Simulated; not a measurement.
# Zn3S2O: the cost of one run

Computed with an electronic-structure code (DFT PBE, scalar-relativistic, plane waves, PAW, unless a step's input says otherwise).

## 1. The starting structure

It takes space group I4/mmm (No. 139, tetragonal). Conventional cell: a = 3.615 Å, b = 3.615 Å, c = 15.339 Å, α = 90.00°, β = 90.00°, γ = 90.00°. Around Zn (site symmetry 4mm) lie 5 S at 2.56 Å and 1 O at 2.56 Å. Zn (site symmetry 4/mmm) has 4 O at 2.56 Å and 2 S at 2.56 Å as nearest neighbours. S (site symmetry 4mm) is surrounded by 6 Zn at 2.56 Å. Around O (site symmetry 4/mmm) lie 6 Zn at 2.56 Å.

Coordinates:

```
Zn S O
1.0
    -1.80774    1.80774    7.66961
     1.80774   -1.80774    7.66961
     1.80774    1.80774   -7.66961
Zn S O
3 2 1
Direct
  0.66667 0.66667 0.00000
  0.33333 0.33333 0.00000
  0.00000 0.00000 0.00000
  0.83333 0.83333 0.00000
  0.16667 0.16667 0.00000
  0.50000 0.50000 0.00000
```

The start is an ordering of an alloy on its end members' structure types: elements ordered on the sites of the ZnO type, O/S on O (I4/mmm, No. 139).

## 2. The guess as it stands, on a coarse mesh

Contents of input.yaml:

```yaml
crystal:
  lattice:
    - [-1.80774368, 1.80774368, 7.66960689]
    - [1.80774368, -1.80774368, 7.66960689]
    - [1.80774368, 1.80774368, -7.66960689]
  atoms:
    - { symbol: Zn, position: [0.66666667, 0.66666667, 0.0] }
    - { symbol: Zn, position: [0.33333333, 0.33333333, 0.0] }
    - { symbol: Zn, position: [0.0, 0.0, 0.0] }
    - { symbol: S, position: [0.83333333, 0.83333333, 0.0] }
    - { symbol: S, position: [0.16666667, 0.16666667, 0.0] }
    - { symbol: O, position: [0.5, 0.5, 0.0] }
basis:
  ecutwfc: 420
kpoints:
  mp_grid: { grid: [6, 6, 6] }
hamiltonian:
  xc: pbe
scf:
  occupations: { method: gaussian, width: 0.1 }
  lower_state_search: "off"
output:
  forces: true
  stress: true
  eigenvalues: true
```

Launch:

```bash
> dft run input.yaml --threads 1 --pin off --max-ram 2560MiB --backend cpu --events-out ev --progress --plain --runs-dir out
```

Q: Estimate wall time and peak memory on 1 thread of Intel Xeon at 2.50GHz (Skylake/Cascade Lake), shared host.

About 14 s, with a peak of 0.41 GiB.
